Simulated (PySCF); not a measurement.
# C₄H₇BS: core binding energies at several levels of theory

How much do the core binding energies of C₄H₇BS (`B[C@@H]1C=CSC1`) depend on the level of theory, and what does each level cost?

Programs: PySCF 2.14.0, with density-fitted response routines of our own. Each step states its level of theory. These are calculated values for one molecule in the gas phase, unless marked as measured. Atoms are numbered from 0 throughout.

**1. The starting structure**

13 atoms, charge 0, multiplicity 1; geometry from: GFN2-xTB. The atoms were then displaced at random by about 0.01 Å, so the start is not that level's minimum.

Bonds of the start (Å): B0–C1 1.58, C1–C2 1.49, C2–C3 1.38, C3–S4 1.73, S4–C5 1.83, C5–C1 1.53, B0–H6 1.17, B0–H7 1.15, C1–H8 1.07, C2–H9 1.07, C3–H10 1.04, C5–H11 1.08, C5–H12 1.10.

**2. Geometry optimisation at PBE0-D3(BJ)/def2-SVP**

Job settings and geometry (Å):

```
{"job": {"xc": "PBE0", "basis": "def2-SVP", "d3": "d3bj", "grid": 1, "shake": 0.01, "kind": "geom"}, "charge": 0, "multiplicity": 1}
B     -1.147280    -0.927210     0.526710
C     -0.617930     0.073970    -0.571490
C      0.584340    -0.806690    -0.457340
C      1.610220    -0.296210     0.319880
S      1.293920     1.302200     0.893790
C     -0.210220     1.486970    -0.140380
H     -1.053780    -0.626510     1.654320
H     -1.664930    -1.896950     0.195980
H     -1.043880     0.081250    -1.549060
H      0.682470    -1.751490    -0.947560
H      2.500150    -0.768120     0.595340
H     -0.963840     1.981810     0.461850
H      0.036570     2.130080    -0.992370
```

Run with:

```
$ OMP_NUM_THREADS=1 python probes_run.py task.json out
```

One launch serves the whole session: the jobs run in the order shown.

The program printed:

```text
step   0  E = -579.01747704  max force = 0.062556
step   1  E = -579.02445323  max force = 0.018693
step   2  E = -579.02515595  max force = 0.003960
step   3  E = -579.02530066  max force = 0.004896
step   4  E = -579.02544886  max force = 0.001340
step   5  E = -579.02546603  max force = 0.000903
step   6  E = -579.02547683  max force = 0.000386
optimisation converged
```

Wall time 43 s (1 thread of Arm Neoverse V2, shared host); peak memory 0.5 GiB.

Along the way:

```tsv
step	energy from step 0 (eV)	largest force component (eV/Å)
0	0.0000	3.2168
1	-0.1898	0.9612
2	-0.2090	0.2036
3	-0.2129	0.2518
4	-0.2169	0.0689
5	-0.2174	0.0464
6	-0.2177	0.0198
```

Close pairs (by a distance rule), those that changed most:

```tsv
bond	before (Å)	after (Å)	change (Å)
B0–H7	1.148	1.209	+0.062
C3–H10	1.044	1.093	+0.048
B0–H6	1.171	1.208	+0.037
C1–H8	1.066	1.097	+0.031
C2–C3	1.385	1.358	-0.026
C2–H9	1.069	1.090	+0.021
C1–C2	1.495	1.513	+0.018
C5–H11	1.084	1.099	+0.015
```

The next job starts from the end point, and lists it.

```tsv
at the end point	value
point group (found at 0.08 Å tolerance)	C1
rotational constants (GHz, main isotopes)	5.193, 2.982, 2.409
dipole moment (D)	1.79
```

**3. Core holes by ΔSCF: SCAN, X2C**

Job settings and geometry (Å):

```
{"job": {"kind": "xps"}, "charge": 0, "multiplicity": 1}
B     -1.158443    -0.885636     0.395111
C     -0.574908     0.139818    -0.635452
C      0.605281    -0.791547    -0.466032
C      1.473979    -0.364184     0.486668
S      1.174895     1.219957     1.116623
C     -0.148199     1.513372    -0.131828
H     -1.113235    -0.652382     1.579172
H     -1.664929    -1.906725    -0.009495
H     -0.994058     0.148901    -1.649119
H      0.733993    -1.727489    -1.010115
H      2.336815    -0.924016     0.855516
H     -0.962594     2.061282     0.361962
H      0.276303     2.147851    -0.927047
```

Method: delta-SCF UKS SCAN, pcX-2 on the ionised atom, pcseg-1 elsewhere, spin-free X2C.

The program printed:

```text
ground state, core basis on atom 0 (B), 154 functions
  cycle   1  E = -580.49880357  |g| = 3.98e-01
  cycle   2  E = -580.39841951  |g| = 6.89e-01
  cycle   3  E = -580.53903642  |g| = 1.76e-01
  cycle   4  E = -580.54841654  |g| = 5.11e-02
  cycle   5  E = -580.54910871  |g| = 1.53e-02
  cycle   6  E = -580.54915654  |g| = 7.19e-03
  cycle   7  E = -580.54917116  |g| = 2.10e-03
  cycle   8  E = -580.54917425  |g| = 1.10e-03
  cycle   9  E = -580.54917571  |g| = 2.27e-04
  E(ground) = -580.57444503 Eh
hole in B 1s of atom 0
  cycle   1  E = -572.96326769  |g| = 1.17e+00
  cycle   2  E = -571.41898736  |g| = 1.88e+00
  cycle   3  E = -573.18641259  |g| = 5.29e-01
  cycle   4  E = -573.23468003  |g| = 4.58e-01
  cycle   5  E = -573.38583560  |g| = 1.57e-01
  cycle   6  E = -573.39670375  |g| = 8.79e-02
  cycle   7  E = -573.40169149  |g| = 2.84e-02
  cycle   8  E = -573.40234746  |g| = 1.66e-02
  cycle   9  E = -573.40267594  |g| = 1.05e-02
  cycle  10  E = -573.40288194  |g| = 5.88e-03
  cycle  11  E = -573.40292871  |g| = 2.92e-03
  cycle  12  E = -573.40293382  |g| = 1.59e-03
  cycle  13  E = -573.40293590  |g| = 7.00e-04
  cycle  14  E = -573.40293614  |g| = 2.63e-04
  E(ion) = -573.42812512 Eh   <S^2> = 0.9587   hole on atom = 1.000   binding energy = 194.461 eV
ground state, core basis on atom 1 (C), 154 functions
  cycle   1  E = -580.55813999  |g| = 5.79e-02
  cycle   2  E = -580.55804300  |g| = 2.40e-02
  cycle   3  E = -580.55788820  |g| = 3.21e-02
  cycle   4  E = -580.55818621  |g| = 8.65e-03
  cycle   5  E = -580.55820945  |g| = 9.01e-04
  cycle   6  E = -580.55821087  |g| = 3.74e-04
  E(ground) = -580.58208699 Eh
hole in C 1s of atom 1
  cycle   1  E = -569.30509356  |g| = 1.52e+00
  cycle   2  E = -568.24852562  |g| = 2.05e+00
  cycle   3  E = -569.75493741  |g| = 4.78e-01
  cycle   4  E = -569.78279130  |g| = 3.84e-01
  cycle   5  E = -569.87990871  |g| = 8.10e-02
  cycle   6  E = -569.88190845  |g| = 4.71e-02
  cycle   7  E = -569.88318225  |g| = 1.28e-02
  cycle   8  E = -569.88327452  |g| = 4.23e-03
  cycle   9  E = -569.88328454  |g| = 2.05e-03
  cycle  10  E = -569.88328926  |g| = 9.52e-04
  cycle  11  E = -569.88329076  |g| = 4.64e-04
  E(ion) = -569.90621565 Eh   <S^2> = 0.7694   hole on atom = 1.000   binding energy = 290.505 eV
ground state, core basis on atom 2 (C), 154 functions
  cycle   1  E = -580.55958052  |g| = 5.93e-02
  cycle   2  E = -580.55939254  |g| = 3.41e-02
  cycle   3  E = -580.55929151  |g| = 3.79e-02
  cycle   4  E = -580.55965377  |g| = 1.15e-02
  cycle   5  E = -580.55969493  |g| = 7.03e-04
  cycle   6  E = -580.55969493  |g| = 2.48e-04
  E(ground) = -580.58374469 Eh
hole in C 1s of atom 2
  cycle   1  E = -569.28617107  |g| = 1.52e+00
  cycle   2  E = -567.71161209  |g| = 2.26e+00
  cycle   3  E = -569.65009458  |g| = 6.06e-01
  cycle   4  E = -569.64337175  |g| = 6.02e-01
  cycle   5  E = -569.87530228  |g| = 9.95e-02
  cycle   6  E = -569.87992550  |g| = 2.71e-02
  cycle   7  E = -569.88020774  |g| = 1.62e-02
  cycle   8  E = -569.88037737  |g| = 4.84e-03
  cycle   9  E = -569.88039795  |g| = 3.14e-03
  cycle  10  E = -569.88040934  |g| = 1.78e-03
  cycle  11  E = -569.88041227  |g| = 8.84e-04
  cycle  12  E = -569.88041438  |g| = 4.09e-04
  E(ion) = -569.90404227 Eh   <S^2> = 0.7850   hole on atom = 1.000   binding energy = 290.610 eV
ground state, core basis on atom 3 (C), 154 functions
  cycle   1  E = -580.55924442  |g| = 6.07e-02
  cycle   2  E = -580.55872108  |g| = 5.00e-02
  cycle   3  E = -580.55877018  |g| = 4.66e-02
  cycle   4  E = -580.55938440  |g| = 9.51e-03
  cycle   5  E = -580.55941379  |g| = 1.14e-03
  cycle   6  E = -580.55941546  |g| = 3.08e-04
  E(ground) = -580.58361608 Eh
hole in C 1s of atom 3
  cycle   1  E = -569.25107177  |g| = 1.52e+00
  cycle   2  E = -567.61878889  |g| = 2.30e+00
  cycle   3  E = -569.65939599  |g| = 5.77e-01
  cycle   4  E = -569.67977682  |g| = 5.06e-01
  cycle   5  E = -569.79734531  |g| = 2.73e-01
  cycle   6  E = -569.84098597  |g| = 1.25e-01
  cycle   7  E = -569.85126991  |g| = 3.01e-02
  cycle   8  E = -569.85208423  |g| = 1.32e-02
  cycle   9  E = -569.85239403  |g| = 9.51e-03
  cycle  10  E = -569.85272108  |g| = 6.34e-03
  cycle  11  E = -569.85282273  |g| = 2.88e-03
  cycle  12  E = -569.85283158  |g| = 1.57e-03
  cycle  13  E = -569.85283566  |g| = 8.28e-04
  cycle  14  E = -569.85283563  |g| = 2.67e-04
  E(ion) = -569.87708691 Eh   <S^2> = 0.9126   hole on atom = 1.000   binding energy = 291.339 eV
ground state, core basis on atom 4 (S), 165 functions
  cycle   1  E = -580.70718552  |g| = 4.05e-01
  cycle   2  E = -580.70674162  |g| = 5.66e-02
  cycle   3  E = -580.70473129  |g| = 1.02e-01
  cycle   4  E = -580.70756466  |g| = 9.65e-03
  cycle   5  E = -580.70757065  |g| = 7.67e-03
  cycle   6  E = -580.70758817  |g| = 1.51e-03
  cycle   7  E = -580.70759134  |g| = 3.03e-04
  E(ground) = -580.71704210 Eh
hole in S 1s of atom 4
  cycle   1  E = -488.44848684  |g| = 5.08e+00
  cycle   2  E = -486.38706033  |g| = 2.77e+00
  cycle   3  E = -478.07368952  |g| = 3.32e+00
  cycle   4  E = -489.64313854  |g| = 2.47e-01
  cycle   5  E = -489.64257540  |g| = 2.37e-01
  cycle   6  E = -489.66964194  |g| = 7.04e-02
  cycle   7  E = -489.67177750  |g| = 3.05e-02
  cycle   8  E = -489.67223365  |g| = 1.03e-02
  cycle   9  E = -489.67228458  |g| = 3.12e-03
  cycle  10  E = -489.67229016  |g| = 7.59e-04
  cycle  11  E = -489.67228974  |g| = 2.71e-04
  E(ion) = -489.67388523 Eh   <S^2> = 0.7516   hole on atom = 1.000   binding energy = 2477.410 eV
hole in S 2p of atom 4
  cycle   1  E = -574.00878928  |g| = 1.53e+00
  cycle   2  E = -571.71132778  |g| = 2.04e+00
  cycle   3  E = -573.60373594  |g| = 1.05e+00
  cycle   4  E = -574.43571583  |g| = 2.07e-01
  cycle   5  E = -574.43112399  |g| = 2.26e-01
  cycle   6  E = -574.45845913  |g| = 5.56e-02
  cycle   7  E = -574.46003820  |g| = 1.65e-02
  cycle   8  E = -574.46017480  |g| = 5.94e-03
  cycle   9  E = -574.46019271  |g| = 2.52e-03
  cycle  10  E = -574.46019676  |g| = 9.47e-04
  cycle  11  E = -574.46019855  |g| = 6.55e-04
  cycle  12  E = -574.46020004  |g| = 4.95e-04
  E(ion) = -574.47688963 Eh   <S^2> = 0.7539   hole on atom = 1.001   binding energy = 169.803 eV
  2p3/2 = 169.556 eV   2p1/2 = 170.806 eV
ground state, core basis on atom 5 (C), 154 functions
  cycle   1  E = -580.55814984  |g| = 6.42e-02
  cycle   2  E = -580.55749640  |g| = 5.57e-02
  cycle   3  E = -580.55803166  |g| = 3.56e-02
  cycle   4  E = -580.55838552  |g| = 1.39e-02
  cycle   5  E = -580.55843905  |g| = 2.23e-03
  cycle   6  E = -580.55844263  |g| = 5.03e-04
  cycle   7  E = -580.55844027  |g| = 1.39e-04
  E(ground) = -580.58204033 Eh
hole in C 1s of atom 5
  cycle   1  E = -569.26638156  |g| = 1.51e+00
  cycle   2  E = -568.09883863  |g| = 2.10e+00
  cycle   3  E = -569.75637124  |g| = 4.26e-01
  cycle   4  E = -569.81008396  |g| = 2.42e-01
  cycle   5  E = -569.83572940  |g| = 1.35e-01
  cycle   6  E = -569.84558524  |g| = 3.34e-02
  cycle   7  E = -569.84611437  |g| = 1.44e-02
  cycle   8  E = -569.84622974  |g| = 6.03e-03
  cycle   9  E = -569.84625714  |g| = 2.25e-03
  cycle  10  E = -569.84626320  |g| = 1.43e-03
  cycle  11  E = -569.84626547  |g| = 4.72e-04
  E(ion) = -569.87055472 Eh   <S^2> = 0.7773   hole on atom = 1.000   binding energy = 291.474 eV
```

Run time: 64 s. Hardware: 1 thread of Arm Neoverse V2, shared host; peak memory 0.67 GiB.

Binding energies by hole, beside the orbital energy of the ground state; the difference holds orbital relaxation and, for a density functional, its self-interaction error:

```tsv
hole	stands for	environment	ΔSCF (eV; 2p as the shell's mean)	−ε (eV)	⟨S²⟩
B1s on B0	B0	boron bonded to C, 2 H	194.46 (doubtful)	179.5	0.959
C1s on C1	C1	allylic sp3 CH bonded to B	290.51	273.9	0.769
C1s on C2	C2	alkene CH	290.61	274.4	0.785
C1s on C3	C3	alkene CH	291.34 (doubtful)	275.4	0.913
S1s on S4	S4	sulfide sulfur	2477.41	2415.5	0.752
S2p on S4	S4	sulfide sulfur	169.97	158.6	0.754
C1s on C5	C5	sp3 CH2 bonded to S	291.47	274.9	0.777
```

Doubtful: the ion did not converge, its hole moved, or its ⟨S²⟩ is well above 0.75.

With the spin-orbit splitting: S4 2p3/2 169.56, 2p1/2 170.81 eV. The table gives each 2p level as the mean over the whole 2p shell (two parts 2p3/2, one part 2p1/2), which differs a little from the single hole in the log.

**4. Core-electron binding energies: B3LYP, X2C**

Settings changed since step 3:

```diff
@@ -1,2 +1,2 @@
-{"job": {"kind": "xps"}, "charge": 0, "multiplicity": 1}
+{"job": {"kind": "xps", "xc": "B3LYP"}, "charge": 0, "multiplicity": 1}
 B     -1.158443    -0.885636     0.395111
```

Level: delta-SCF UKS B3LYP, pcX-2 on the ionised atom, pcseg-1 elsewhere, spin-free X2C.

The program printed:

```text
ground state, core basis on atom 0 (B), 154 functions
  cycle   1  E = -580.62252074  |g| = 3.16e-01
  cycle   2  E = -580.58908469  |g| = 4.72e-01
  cycle   3  E = -580.65223456  |g| = 1.03e-01
  cycle   4  E = -580.65504592  |g| = 3.52e-02
  cycle   5  E = -580.65536497  |g| = 7.74e-03
  cycle   6  E = -580.65537855  |g| = 2.93e-03
  cycle   7  E = -580.65538145  |g| = 6.45e-04
  cycle   8  E = -580.65538087  |g| = 2.22e-04
  E(ground) = -580.65556366 Eh
hole in B 1s of atom 0
  cycle   1  E = -573.05250556  |g| = 1.17e+00
  cycle   2  E = -571.70882409  |g| = 1.81e+00
  cycle   3  E = -573.33450722  |g| = 4.62e-01
  cycle   4  E = -573.42633826  |g| = 3.03e-01
  cycle   5  E = -573.48945513  |g| = 9.23e-02
  cycle   6  E = -573.49337060  |g| = 4.30e-02
  cycle   7  E = -573.49444471  |g| = 1.37e-02
  cycle   8  E = -573.49459813  |g| = 6.22e-03
  cycle   9  E = -573.49465888  |g| = 3.25e-03
  cycle  10  E = -573.49473463  |g| = 2.11e-03
  cycle  11  E = -573.49476265  |g| = 8.78e-04
  cycle  12  E = -573.49476575  |g| = 5.31e-04
  cycle  13  E = -573.49476612  |g| = 1.59e-04
  E(ion) = -573.49487191 Eh   <S^2> = 0.8261   hole on atom = 1.000   binding energy = 194.852 eV
ground state, core basis on atom 1 (C), 154 functions
  cycle   1  E = -580.66173891  |g| = 4.34e-02
  cycle   2  E = -580.66165365  |g| = 2.42e-02
  cycle   3  E = -580.66167500  |g| = 2.19e-02
  cycle   4  E = -580.66180421  |g| = 5.36e-03
  cycle   5  E = -580.66181261  |g| = 4.28e-04
  E(ground) = -580.66193257 Eh
hole in C 1s of atom 1
  cycle   1  E = -569.41475263  |g| = 1.53e+00
  cycle   2  E = -568.61475380  |g| = 1.93e+00
  cycle   3  E = -569.92140644  |g| = 3.50e-01
  cycle   4  E = -569.95089455  |g| = 2.36e-01
  cycle   5  E = -569.98355544  |g| = 4.36e-02
  cycle   6  E = -569.98438336  |g| = 1.04e-02
  cycle   7  E = -569.98444213  |g| = 2.79e-03
  cycle   8  E = -569.98444799  |g| = 1.12e-03
  cycle   9  E = -569.98444853  |g| = 7.51e-04
  cycle  10  E = -569.98444879  |g| = 2.45e-04
  E(ion) = -569.98456048 Eh   <S^2> = 0.7598   hole on atom = 1.000   binding energy = 290.546 eV
ground state, core basis on atom 2 (C), 154 functions
  cycle   1  E = -580.66341179  |g| = 4.39e-02
  cycle   2  E = -580.66331343  |g| = 2.62e-02
  cycle   3  E = -580.66336839  |g| = 2.12e-02
  cycle   4  E = -580.66348647  |g| = 3.43e-03
  cycle   5  E = -580.66348986  |g| = 6.09e-04
  cycle   6  E = -580.66348992  |g| = 1.64e-04
  E(ground) = -580.66358221 Eh
hole in C 1s of atom 2
  cycle   1  E = -569.39548798  |g| = 1.53e+00
  cycle   2  E = -568.14829942  |g| = 2.15e+00
  cycle   3  E = -569.84509890  |g| = 4.75e-01
  cycle   4  E = -569.87121663  |g| = 4.22e-01
  cycle   5  E = -569.97875175  |g| = 7.39e-02
  cycle   6  E = -569.98093483  |g| = 2.32e-02
  cycle   7  E = -569.98123869  |g| = 7.24e-03
  cycle   8  E = -569.98127374  |g| = 2.26e-03
  cycle   9  E = -569.98127852  |g| = 1.16e-03
  cycle  10  E = -569.98128087  |g| = 4.69e-04
  E(ion) = -569.98125175 Eh   <S^2> = 0.7679   hole on atom = 1.000   binding energy = 290.681 eV
ground state, core basis on atom 3 (C), 154 functions
  cycle   1  E = -580.66325146  |g| = 4.58e-02
  cycle   2  E = -580.66293640  |g| = 4.11e-02
  cycle   3  E = -580.66319978  |g| = 2.55e-02
  cycle   4  E = -580.66337148  |g| = 3.26e-03
  cycle   5  E = -580.66337431  |g| = 5.42e-04
  cycle   6  E = -580.66337394  |g| = 1.22e-04
  E(ground) = -580.66354937 Eh
hole in C 1s of atom 3
  cycle   1  E = -569.36232730  |g| = 1.53e+00
  cycle   2  E = -568.12501173  |g| = 2.16e+00
  cycle   3  E = -569.84398660  |g| = 4.51e-01
  cycle   4  E = -569.88681509  |g| = 3.32e-01
  cycle   5  E = -569.94591538  |g| = 1.08e-01
  cycle   6  E = -569.95234158  |g| = 4.04e-02
  cycle   7  E = -569.95328145  |g| = 8.00e-03
  cycle   8  E = -569.95337101  |g| = 3.95e-03
  cycle   9  E = -569.95341468  |g| = 2.63e-03
  cycle  10  E = -569.95346500  |g| = 1.68e-03
  cycle  11  E = -569.95348425  |g| = 8.86e-04
  cycle  12  E = -569.95348708  |g| = 3.70e-04
  E(ion) = -569.95352745 Eh   <S^2> = 0.8020   hole on atom = 1.000   binding energy = 291.435 eV
ground state, core basis on atom 4 (S), 165 functions
  cycle   1  E = -580.79871435  |g| = 2.24e-01
  cycle   2  E = -580.79879405  |g| = 4.37e-02
  cycle   3  E = -580.79874804  |g| = 3.40e-02
  cycle   4  E = -580.79896641  |g| = 1.02e-02
  cycle   5  E = -580.79899807  |g| = 2.31e-03
  cycle   6  E = -580.79899967  |g| = 4.58e-04
  E(ground) = -580.79925783 Eh
hole in S 1s of atom 4
  cycle   1  E = -488.62146462  |g| = 5.14e+00
  cycle   2  E = -487.82187095  |g| = 2.61e+00
  cycle   3  E = -486.03526790  |g| = 2.14e+00
  cycle   4  E = -489.68903373  |g| = 4.66e-01
  cycle   5  E = -489.78339655  |g| = 3.15e-01
  cycle   6  E = -489.82891002  |g| = 9.35e-02
  cycle   7  E = -489.83261642  |g| = 4.15e-02
  cycle   8  E = -489.83349030  |g| = 8.56e-03
  cycle   9  E = -489.83352337  |g| = 2.80e-03
  cycle  10  E = -489.83352838  |g| = 8.47e-04
  cycle  11  E = -489.83352817  |g| = 2.56e-04
  E(ion) = -489.83370020 Eh   <S^2> = 0.7516   hole on atom = 1.000   binding energy = 2475.299 eV
hole in S 2p of atom 4
  cycle   1  E = -574.12873346  |g| = 1.53e+00
  cycle   2  E = -573.80111229  |g| = 1.45e+00
  cycle   3  E = -574.42218887  |g| = 4.86e-01
  cycle   4  E = -574.53661091  |g| = 2.44e-01
  cycle   5  E = -574.56517010  |g| = 7.92e-02
  cycle   6  E = -574.56811736  |g| = 2.29e-02
  cycle   7  E = -574.56839807  |g| = 2.62e-03
  cycle   8  E = -574.56840241  |g| = 1.10e-03
  cycle   9  E = -574.56840223  |g| = 3.43e-04
  E(ion) = -574.56856274 Eh   <S^2> = 0.7522   hole on atom = 1.001   binding energy = 169.546 eV
  2p3/2 = 169.249 eV   2p1/2 = 170.479 eV
ground state, core basis on atom 5 (C), 154 functions
  cycle   1  E = -580.66208900  |g| = 4.26e-02
  cycle   2  E = -580.66202908  |g| = 2.15e-02
  cycle   3  E = -580.66204226  |g| = 2.02e-02
  cycle   4  E = -580.66214793  |g| = 3.35e-03
  cycle   5  E = -580.66214910  |g| = 5.54e-04
  cycle   6  E = -580.66215034  |g| = 1.41e-04
  E(ground) = -580.66220159 Eh
hole in C 1s of atom 5
  cycle   1  E = -569.37779799  |g| = 1.52e+00
  cycle   2  E = -568.48651987  |g| = 1.98e+00
  cycle   3  E = -569.89475368  |g| = 3.38e-01
  cycle   4  E = -569.93366052  |g| = 1.64e-01
  cycle   5  E = -569.94635947  |g| = 7.78e-02
  cycle   6  E = -569.94953471  |g| = 1.28e-02
  cycle   7  E = -569.94961807  |g| = 4.65e-03
  cycle   8  E = -569.94963040  |g| = 1.80e-03
  cycle   9  E = -569.94963382  |g| = 8.71e-04
  cycle  10  E = -569.94963462  |g| = 3.59e-04
  E(ion) = -569.94978907 Eh   <S^2> = 0.7631   hole on atom = 1.000   binding energy = 291.500 eV
```

Wall time 71 s (1 thread of Arm Neoverse V2, shared host); peak memory 0.71 GiB.

The holes in one table. −ε is the ground-state orbital energy:

```tsv
hole	stands for	environment	ΔSCF (eV; 2p as the shell's mean)	−ε (eV)	⟨S²⟩
B1s on B0	B0	boron bonded to C, 2 H	194.85	183.2	0.826
C1s on C1	C1	allylic sp3 CH bonded to B	290.55	277.1	0.760
C1s on C2	C2	alkene CH	290.68	277.7	0.768
C1s on C3	C3	alkene CH	291.43	278.6	0.802
S1s on S4	S4	sulfide sulfur	2475.30	2425.7	0.752
S2p on S4	S4	sulfide sulfur	169.66	160.9	0.752
C1s on C5	C5	sp3 CH2 bonded to S	291.50	278.2	0.763
```

With the spin-orbit splitting: S4 2p3/2 169.25, 2p1/2 170.48 eV. The table gives each 2p level as the mean over the whole 2p shell (two parts 2p3/2, one part 2p1/2), which differs a little from the single hole in the log.

(Continued in part 2 of 4.)
